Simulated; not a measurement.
**ThRh2Ge2 (ThCr2Si2 type): Hubbard U from linear response**

What U does linear response give for ThRh2Ge2 (ThCr2Si2 type), and how much does it depend on the protocol?

Computed with an electronic-structure code (DFT with U by linear response, scalar-relativistic, plane waves, PAW, unless a step's input says otherwise).

1 further run of the same task is left out (set aside as unsound or not needed).

**1. The starting structure**

Symmetry: I4/mmm, No. 139, tetragonal system. Conventional cell: a = 4.160 Å, b = 4.160 Å, c = 10.384 Å, α = 90.00°, β = 90.00°, γ = 90.00°. Around Th (site symmetry 4/mmm) lie 8 Ge at 3.20 Å and 8 Rh at 3.33 Å. Rh (site symmetry -4m2) is surrounded by 4 Ge at 2.47 Å. Ge (site symmetry 4mm) has 4 Rh at 2.47 Å and 1 Ge at 2.51 Å as nearest neighbours.

Structure file:

```xyz
5
Lattice="-2.0799 2.0799 5.1921 2.0799 -2.0799 5.1921 2.0799 2.0799 -5.1921" Properties=species:S:1:pos:R:3 pbc="T T T"
Th    0.0000    0.0000    0.0000
Rh    0.0000    2.0799    2.5961
Rh    2.0799    0.0000    2.5961
Ge    0.0000    0.0000    3.9369
Ge    0.0000    0.0000    6.4474
```

At PBE, an earlier run found 3.61 GPa for this cell of 17.968 Å³/atom (8×8×8 mesh), metallic. The cell is compressed at this level.

The cell stays fixed from here on.

**2. PBE, one shot, started from U = 0, 2×2×2 q-mesh, all-electron orthogonalised atomic projectors**

Input file input.yaml:

```yaml
crystal:
  lattice:
    - [-2.0798562891, 2.0798562891, 5.1921294707]
    - [2.0798562891, -2.0798562891, 5.1921294707]
    - [2.0798562891, 2.0798562891, -5.1921294707]
  atoms:
    - { symbol: Th, position: [0.0, 0.0, 0.0] }
    - { symbol: Rh, position: [0.75, 0.25, 0.5] }
    - { symbol: Rh, position: [0.25, 0.75, 0.5] }
    - { symbol: Ge, position: [0.3791220214, 0.3791220214, 0.0] }
    - { symbol: Ge, position: [0.6208779786, 0.6208779786, 0.0] }
basis:
  ecutwfc: 420
  ecutrho_ratio: 4
kpoints:
  mp_grid: { grid: [8, 8, 8] }
hamiltonian:
  xc: pbe
  hubbard:
    sites: [{ species: Th, l: f, u_eff: linear-response }]
    lr: { qmesh: [2, 2, 2] }
scf:
  occupations: { method: gaussian, width: 0.05 }
output:
  forces: true
  stress: true
  eigenvalues: true
  populations: true
  hubbard: { sites: [{ species: Th, l: f }] }
  dos: { projected: true, de: 0.02 }
  write_density: true
  write_potential: true
  elf: true
  volumetric_format: npy
```

Launch:

```console
$ dft run input.yaml --threads 8 --pin off --max-ram 12288MiB --backend cpu --events-out ev --progress --plain --runs-dir out
```

What it wrote:

```text
Warning: output.stress: scf.convergence.dr2_threshold = 1e-7 eV (the SCF's general default) is looser than the 5e-10 eV advised for a printed stress (1e-10 eV for each atom of the cell: 5). What an SCF threshold leaves in a stress goes as its square root, and in the free energy as the threshold itself, and one threshold admits the most on a small cell: of the crystals measured, under no hybrid functional and no lock of the moments, on runs that ended without the residual-converged pass, on stresses that held no estimate of that error, the worst erred by over 100 MPa in a component at 1e-7 eV an atom and by under 5 at 1e-10. Set scf.convergence.dr2_threshold to 5e-10 eV or tighter. The threshold is an SCF's pass mark: one that does not reach it within its budget of iterations ends unconverged, or closes short of it on a stop that the run arms, and scf.convergence.dr2_threshold's page says what that costs each kind of run
Warning: RAYON_NUM_THREADS=8 ignored (pool sized by the plan → 8); use --threads N
Th: projections on atomic orbitals take those of the free atom [Xe 4f14 5d10] 5f0 6s2 6p6 6d2 7s2, of charge +0.00 (hamiltonian.pseudopotentials.projection_atoms); the dataset's partial waves leave at most 9.8e-5 of an orbital's norm unspanned inside its sphere
Rh: projections on atomic orbitals take those of the free atom [Ar 3d10] 4s2 4p6 4d8 5s1, of charge +0.00 (hamiltonian.pseudopotentials.projection_atoms); the dataset's partial waves leave at most 8.9e-6 of an orbital's norm unspanned inside its sphere
Ge: projections on atomic orbitals take those of the free atom [Ar] 3d10 4s2 4p2, of charge +0.00 (hamiltonian.pseudopotentials.projection_atoms); the dataset's partial waves leave at most 1.2e-6 of an orbital's norm unspanned inside its sphere
Engine: dft, aarch64-unknown-linux-gnu
Pseudopotentials: kind: paw
Pseudopotential: Th, paw, valence charge 12, recommended cutoff 420 eV (normal), Th.paw
Pseudopotential: Rh, paw, valence charge 17, recommended cutoff 420 eV (normal), Rh.paw
Pseudopotential: Ge, paw, valence charge 14, recommended cutoff 420 eV (normal), Ge.paw
Functional definition: PBE
  parameter kappa = 0.804
  parameter beta = 0.06672455060314922
  exchange = pbe_x(kappa = kappa, mu = beta*pi^2/3)
  correlation = pbe_c(beta = beta)
davidson cushion auto → off  (block headroom 8 ≥ Hubbard manifold empty extent 7; pin scf.eigensolver.cushion to override)
LR-U cycle 1: input U_eff = [0.000] eV
Crystal: 5 atoms, lattice volume = 89.841 Å³
Basis set: ecut = 420 eV, 1701 PW (Γ), exchange–correlation on 80×80×80 points (8 copies of the dense FFT grid, shifted against one another)
Bands: 45, of which v1, the nominal top of the filled ones, is band 37 counted from 1 (36 counted from 0)
Symmetry: 16 space group operations
Space group: I4/mmm (ITA 139), of the structure as read, at distance tolerance 4.5e-5 Å
k-points: 59 of 512
Non-local potential: Th, projectors of the file, l = 0: 3, l = 1: 2, l = 2: 2, l = 3: 3
Non-local potential: Rh, projectors of the file, l = 0: 3, l = 1: 2, l = 2: 2, l = 3: 1
Non-local potential: Ge, projectors of the file, l = 0: 2, l = 1: 2, l = 2: 3, l = 3: 1
PAW form: soft (Blöchl's): semilocal exchange-correlation on the pseudo side does not see the compensation charge
PAW one-centre angular grid: Th, 590 points (default); XC on 64 Gauss nodes
PAW one-centre angular grid: Rh, 590 points (default); XC on 64 Gauss nodes
PAW one-centre angular grid: Ge, 590 points (default); XC on 64 Gauss nodes
Initial density: superposition of atomic densities (chi_scale 0.1, normalization cell, long waves kept (reshape's long-wave potential 0.00 eV rms))
Initial wavefunctions: pseudopotential atomic-orbital guess
Functional: x = pbe(κ = 0.804, μ = 0.2195149727645171), c = pbe(β = 0.06672455060314922)
SCF iter   1: F=—  HF=-34642.253719 eV  |F-HF|=—  |Δ(HF+E_count)|=         —  Δρ=2.55e-1  dr2=1.39e2  ethr=1.00e-1  ⟨swp⟩=3.3  Hψ=6908  notcnv=0
preconditioner: auto → Kerker (q_TF=auto, 2.642 Å⁻¹)  [metal: Δε(μ)=0.031 eV  Ē_g=13.573 eV  σ=0.050 eV  W_gap=0.34  n_scr=32 (ndim 8)  ℏωp=29.3 eV  f_vac=0.000  D(μ)=2.26/eV (n_scr^D=10)]
SCF iter   2: F=—  HF=-34636.566666 eV  |F-HF|=—  |Δ(HF+E_count)|=    5.69e0  Δρ=1.26e-1  dr2=2.17e1  ethr=1.00e-1  ⟨swp⟩=5.3  Hψ=7552  notcnv=0
SCF iter   3: F=—  HF=-34634.100993 eV  |F-HF|=—  |Δ(HF+E_count)|=    2.47e0  Δρ=4.86e-2  dr2=3.17e0  ethr=2.93e-2  ⟨swp⟩=2.5  Hψ=5350  notcnv=0  defer=2
SCF iter   4: F=—  HF=-34633.812743 eV  |F-HF|=—  |Δ(HF+E_count)|=   2.88e-1  Δρ=1.76e-2  dr2=3.54e-1  ethr=4.28e-3  ⟨swp⟩=6.0  Hψ=7270  notcnv=0  defer=18
iter 5 solved again at ethr=1.25e-5 eV; its pass at ethr=4.78e-4 eV (dr2=9.25e-3 eV) is discarded
SCF iter   5: F=—  HF=-34633.713347 eV  |F-HF|=—  |Δ(HF+E_count)|=   9.94e-2  Δρ=4.40e-3  dr2=9.56e-3  ethr=1.25e-5  ⟨swp⟩=3.4  Hψ=14023  notcnv=0  defer=3
SCF iter   6: F=—  HF=-34633.713805 eV  |F-HF|=—  |Δ(HF+E_count)|=   4.59e-4  Δρ=1.73e-3  dr2=3.45e-3  ethr=1.25e-5  ⟨swp⟩=4.1  Hψ=7158  notcnv=0
SCF iter   7: F=—  HF=-34633.711745 eV  |F-HF|=—  |Δ(HF+E_count)|=   2.06e-3  Δρ=1.07e-3  dr2=2.50e-3  ethr=4.66e-6  ⟨swp⟩=3.0  Hψ=5869  notcnv=0
SCF iter   8: F=—  HF=-34633.711514 eV  |F-HF|=—  |Δ(HF+E_count)|=   2.31e-4  Δρ=6.35e-4  dr2=8.96e-4  ethr=3.38e-6  ⟨swp⟩=2.6  Hψ=4915  notcnv=0
SCF iter   9: F=—  HF=-34633.711424 eV  |F-HF|=—  |Δ(HF+E_count)|=   9.00e-5  Δρ=3.58e-4  dr2=2.79e-4  ethr=1.21e-6  ⟨swp⟩=2.6  Hψ=4906  notcnv=0
[... 7 lines left out ...]
SCF 1 converged in 16 iterations: F = -34633.711386 eV  dr2 = 1.79e-12
LR-U reference ψ shed before the perturbed-orbit SCFs — 0.07 GiB of wavefunction and exchange-operator storage released
NSCF: frozen V_eff on 59 k-points
NSCF: frozen V_eff on 300 k-points
DFPT response loops at q = (0, -0.5, 0) (fractional): preconditioner auto → Kerker (q_TF=auto, 2.642 Å⁻¹) (partly filled bands, converged f_vac=0.000); β = 1.00, the filter's whole step (`scf.mixing.beta` (0.50) is not read by the response loops under this deck's `scf.mixing.preconditioner`; to damp them name `kerker` or `kerker_dos`, under which they read `scf.mixing.beta`, and type it under 1.00, their step now; both keys bind the ground state too); Broyden in place of MSR1
NSCF: frozen V_eff on 190 k-points
DFPT response loops at q = (0, 0, -0.5) (fractional): mixed as the last ones told, above
NSCF: frozen V_eff on 59 k-points
DFPT response loops at q = (0, 0, 0) (fractional): mixed as the last ones told, above
NSCF: frozen V_eff on 118 k-points
DFPT response loops at q = (-0.5, -0.5, -0.5) (fractional): mixed as the last ones told, above
LR-U cycle 1: largest |computed − input| of the U and V asked for = 2.0772 eV
LR-U result after 1 cycle(s), on the 2×2×2 q mesh at shift [0, 0, 0]:
  orbit [0]: n₀ = 0.5463, χ₀ = -0.2820 eV⁻¹, χ = -0.1778 eV⁻¹, U = 2.077 eV (written back: yes)
  q = [0.0000, 0.0000, 0.0000], weight 0.1250: sites [0] shifted on 59 pairs of k-points with 45 bands, 7 passes, the loops' stops and last bands leave some 7.2e-5 eV⁻¹ in χ
  q = [0.0000, 0.0000, -0.5000], weight 0.2500: sites [0] shifted on 95 pairs of k-points with 45 bands, 5 passes, the loops' stops and last bands leave some 8.7e-5 eV⁻¹ in χ
  q = [0.0000, -0.5000, 0.0000], weight 0.5000: sites [0] shifted on 150 pairs of k-points with 45 bands, 5 passes, the loops' stops and last bands leave some 1.1e-4 eV⁻¹ in χ
  q = [-0.5000, -0.5000, -0.5000], weight 0.1250: sites [0] shifted on 59 pairs of k-points with 45 bands, 5 passes, the loops' stops and last bands leave some 8.2e-5 eV⁻¹ in χ
SCF iter   1: F=—  HF=-34640.283314 eV  |F-HF|=—  |Δ(HF+E_count)|=         —  Δρ=1.95e-1  dr2=7.14e1  ethr=3.10e-3  ⟨swp⟩=5.3  Hψ=8504  notcnv=0
preconditioner: auto → Kerker (q_TF=auto, 2.642 Å⁻¹)  [metal: Δε(μ)=0.008 eV  Ē_g=14.184 eV  σ=0.050 eV  W_gap=0.09  n_scr=32 (ndim 8)  ℏωp=29.3 eV  f_vac=0.000  D(μ)=5.69/eV (n_scr^D=60)]
SCF iter   2: F=—  HF=-34633.792500 eV  |F-HF|=—  |Δ(HF+E_count)|=    6.49e0  Δρ=7.13e-2  dr2=5.38e0  ethr=3.10e-3  ⟨swp⟩=4.0  Hψ=6792  notcnv=0  defer=161
SCF iter   3: F=—  HF=-34633.290808 eV  |F-HF|=—  |Δ(HF+E_count)|=   5.02e-1  Δρ=2.54e-2  dr2=4.69e-1  ethr=3.10e-3  ⟨swp⟩=2.6  Hψ=4158  notcnv=0  defer=153
SCF iter   4: F=—  HF=-34633.252745 eV  |F-HF|=—  |Δ(HF+E_count)|=   3.81e-2  Δρ=6.27e-3  dr2=6.24e-2  ethr=6.33e-4  ⟨swp⟩=4.1  Hψ=4948  notcnv=0  defer=150
SCF iter   5: F=—  HF=-34633.243043 eV  |F-HF|=—  |Δ(HF+E_count)|=   9.70e-3  Δρ=4.32e-3  dr2=3.27e-2  ethr=8.43e-5  ⟨swp⟩=2.4  Hψ=4628  notcnv=0  defer=148
SCF iter   6: F=—  HF=-34633.241564 eV  |F-HF|=—  |Δ(HF+E_count)|=   1.48e-3  Δρ=1.89e-3  dr2=7.27e-3  ethr=4.41e-5  ⟨swp⟩=2.2  Hψ=4545  notcnv=0  defer=145
SCF iter   7: F=—  HF=-34633.239799 eV  |F-HF|=—  |Δ(HF+E_count)|=   1.77e-3  Δρ=6.95e-4  dr2=1.10e-3  ethr=9.83e-6  ⟨swp⟩=2.1  Hψ=4194  notcnv=0  defer=141
SCF iter   8: F=—  HF=-34633.239576 eV  |F-HF|=—  |Δ(HF+E_count)|=   2.23e-4  Δρ=1.33e-4  dr2=1.97e-5  ethr=1.48e-6  ⟨swp⟩=2.0  Hψ=3463  notcnv=0  defer=141
SCF iter   9: F=—  HF=-34633.239575 eV  |F-HF|=—  |Δ(HF+E_count)|=   1.81e-6  Δρ=2.66e-5  dr2=9.58e-7  ethr=2.66e-8  ⟨swp⟩=2.0  Hψ=3665  notcnv=0  defer=140
SCF iter  10: F=-34633.239575 eV  HF=-34633.239575 eV  |F-HF|=4.94e-9  |Δ(HF+E_count)|=   8.19e-8  Δρ=6.39e-6  dr2=2.71e-8  ethr=1.35e-10  ⟨swp⟩=15.9  Hψ=20630  notcnv=0
SCF 2 converged in 10 iterations: F = -34633.239575 eV  dr2 = 2.71e-8
SCF converged after 10 iterations
Free energy (F): -34633.239575 eV
Harris-Foulkes:  -34633.239575 eV  (|F-HF|=4.94e-9)
Internal energy: -34633.235703 eV  (E = F + TS)
E sigma→0 (E₀):  -34633.237639 eV
Entropy (-TS):   -0.003871 eV (-0.774 meV/atom)
Fermi energy:    17.420533 eV
--- Per-component energies (eV) ---
  E_band       = -375.803752
  E_kinetic    = 1602.891303
  E_local      = -9088.378396  (includes V_loc(G=0)·N_el)
  E_nonlocal   = 1704.738606
  E_hartree    = 3746.501501
  E_xc         = -988.519449
  E_vxc        = -870.258132  (∫ρ·V_xc dr)
  E_hubbard    = 0.405520  (on-site DFT+U / exact-exchange correction)
  E_vhub       = 0.392636  (the Hubbard potential's part of the band-sum identity)
  E_paw        = -23263.836048  (= ΣΔE_a)
  E_vpaw       = -1218.191287  (= ΣTr[D̂ρ^β])
  E_aug_tail   = 0.002468  (compensation charges beyond the density's cutoff)
  E_ewald      = -8347.041208
  E_smearing   = -0.003871  (= −TS)
  E_closure    = 0.000000  (closes the sum)
  Σ components = -34633.239575   (vs F -34633.239575, Δ=0.00e0)
--- Forces (eV/Å), atoms counted from 1 ---
  atom   1  Th    -0.00000000     0.00000000    -0.00000000
  atom   2  Rh     0.00000000     0.00000000     0.00000000
  atom   3  Rh    -0.00000000     0.00000000     0.00000000
  atom   4  Ge     0.00000000    -0.00000000    -0.05648530
  atom   5  Ge    -0.00000000    -0.00000000     0.05648530
  max |Σ_I F_I| component: 3.12e-17 eV/Å
--- Stress (GPa, compression-positive) ---
        4.358904       0.000000       0.000000
        0.000000       4.358904       0.000000
        0.000000      -0.000000       4.538073
  P = ⅓ Tr σ = 4.4186 GPa (44.186 kbar)
--- Band table (eV; the first three rows and the last of 59) ---
  k-point 0: bands = ["-61.1807", "-61.1558", "-29.1932", "-29.1932", "-29.0709", "-29.0478", "-29.0478", "-29.0379", "-22.6091", "-7.1743", "-7.1090", "-7.1090", "-7.0367", "-7.0335", "-7.0316", "-7.0279", "-7.0279", "-7.0173", "-6.9795", "-0.5205", "-0.3799", "-0.3799", "5.9770", "9.0679", "11.0877", "13.0380", "13.0380", "13.1488", "14.5540", "14.9701", "14.9701", "15.1847", "15.4487", "16.0444", "16.0565", "16.0565", "16.2587", "17.3020", "18.4063", "18.4063", "19.9634", "19.9934", "20.0644", "20.2103", "20.5039"]
  k-point 1: bands = ["-61.1789", "-61.1577", "-29.1959", "-29.1700", "-29.0721", "-29.0684", "-29.0457", "-29.0402", "-22.6055", "-7.1742", "-7.1097", "-7.1092", "-7.0364", "-7.0343", "-7.0312", "-7.0285", "-7.0285", "-7.0180", "-6.9787", "-0.5079", "-0.4679", "-0.4292", "6.3214", "9.0812", "11.4034", "12.5157", "13.2220", "13.3923", "14.0969", "14.2940", "15.2521", "15.3052", "15.3897", "15.6952", "15.9410", "16.2179", "16.3861", "17.4749", "17.5710", "18.7809", "20.0740", "20.0759", "20.1286", "20.2742", "20.4263"]
  k-point 2: bands = ["-61.1743", "-61.1623", "-29.2025", "-29.1304", "-29.1139", "-29.0623", "-29.0457", "-29.0407", "-22.5969", "-7.1738", "-7.1115", "-7.1112", "-7.0358", "-7.0344", "-7.0324", "-7.0296", "-7.0279", "-7.0201", "-6.9770", "-0.6234", "-0.5455", "-0.4765", "6.9624", "9.1341", "11.5560", "12.5042", "13.1059", "13.7153", "13.8086", "13.9130", "14.8884", "14.9683", "15.2444", "15.4657", "15.5280", "16.5379", "16.6817", "17.1798", "17.8235", "19.4782", "20.0703", "20.1295", "20.2396", "20.2458", "20.2520"]
  k-point 58: bands = ["-61.1807", "-61.1568", "-29.1928", "-29.1928", "-29.0717", "-29.0479", "-29.0479", "-29.0372", "-22.6071", "-7.1743", "-7.1085", "-7.1085", "-7.0428", "-7.0285", "-7.0285", "-7.0285", "-7.0257", "-7.0222", "-6.9787", "-0.6097", "-0.3722", "-0.3722", "6.7570", "8.0373", "11.6574", "12.7397", "12.7397", "13.1695", "13.6369", "14.1019", "14.5617", "14.5617", "16.2560", "16.9147", "16.9502", "16.9502", "17.3019", "18.2012", "19.4127", "19.4604", "19.7140", "19.7922", "19.7922", "20.2036", "20.6295"]
Occupation matrices written to <dir>
--- Löwdin populations: 5 sites ---
  site symbol       q [e]
     0     Th     11.7949
     1     Rh     16.8109
     2     Rh     16.8109
     3     Ge     14.1568
     4     Ge     14.1568
  spilling = 0.003645 (of n_electrons = 74.000000)
--- Occupation matrices: 1 shell (run DFT+U table (all-electron-ortho-atomic); ε = 1.68e-3) ---
  Th0 f_5F: site group D4h (4/mmm)
  Th0 f_5F -      Tr n = 0.2014  λ = 0.021 0.021 0.024 0.024 0.035 0.035 0.041  [2× x(x2-3y2) 0.42 Eu(1.00) | 2× z3 0.50 A2u(0.50) | 2× xz2 0.42 Eu(1.00) | z(x2-y2) 1.00 B2u(1.00)]
  Tr n, λ and their labels are of the run-group-symmetrised matrices; stabiliser: 32 of 32 elements of G0×{1,Θ} (closed), max defect 1.0e-16 at τ = 3.6e-4
```

Run time: 70 s. Hardware: 8 threads of Arm Neoverse V1, shared host; peak memory 1.6 GiB.

This gives: volume 17.968 Å³/atom, pressure 4.42 GPa, metallic.

U = χ0⁻¹ − χ⁻¹ is taken from the full response matrices; their on-site elements and the result:

```csv
shell on atoms,occupation in the state that responds,χ0 (1/eV),χ (1/eV),U (eV)
Th 1,0.55,-0.282,-0.178,2.08
```

The density of states, summed over windows 1 eV wide (Fermi level at zero):

```
from  to  total  Rh 4d  Ge 4p  Th 6d  Th 5f
  -7  -6   0.02   0.01   0.01   0.00   0.00
  -6  -5   2.11   0.72   0.82   0.17   0.01
  -5  -4   3.90   2.11   1.18   0.30   0.03
  -4  -3   6.82   4.51   1.32   0.56   0.07
  -3  -2   5.95   4.62   0.63   0.35   0.07
  -2  -1   4.45   3.12   0.54   0.45   0.07
  -1   0   2.58   1.03   0.51   0.69   0.12
   0   1   3.15   1.46   0.57   0.67   0.25
   1   2   2.67   0.44   0.36   0.74   0.87
```

The projection uses the shells of the potentials' files: it has no valence p orbitals on Rh, so such weight is missing from the shares.

(Continued in part 2 of 4.)
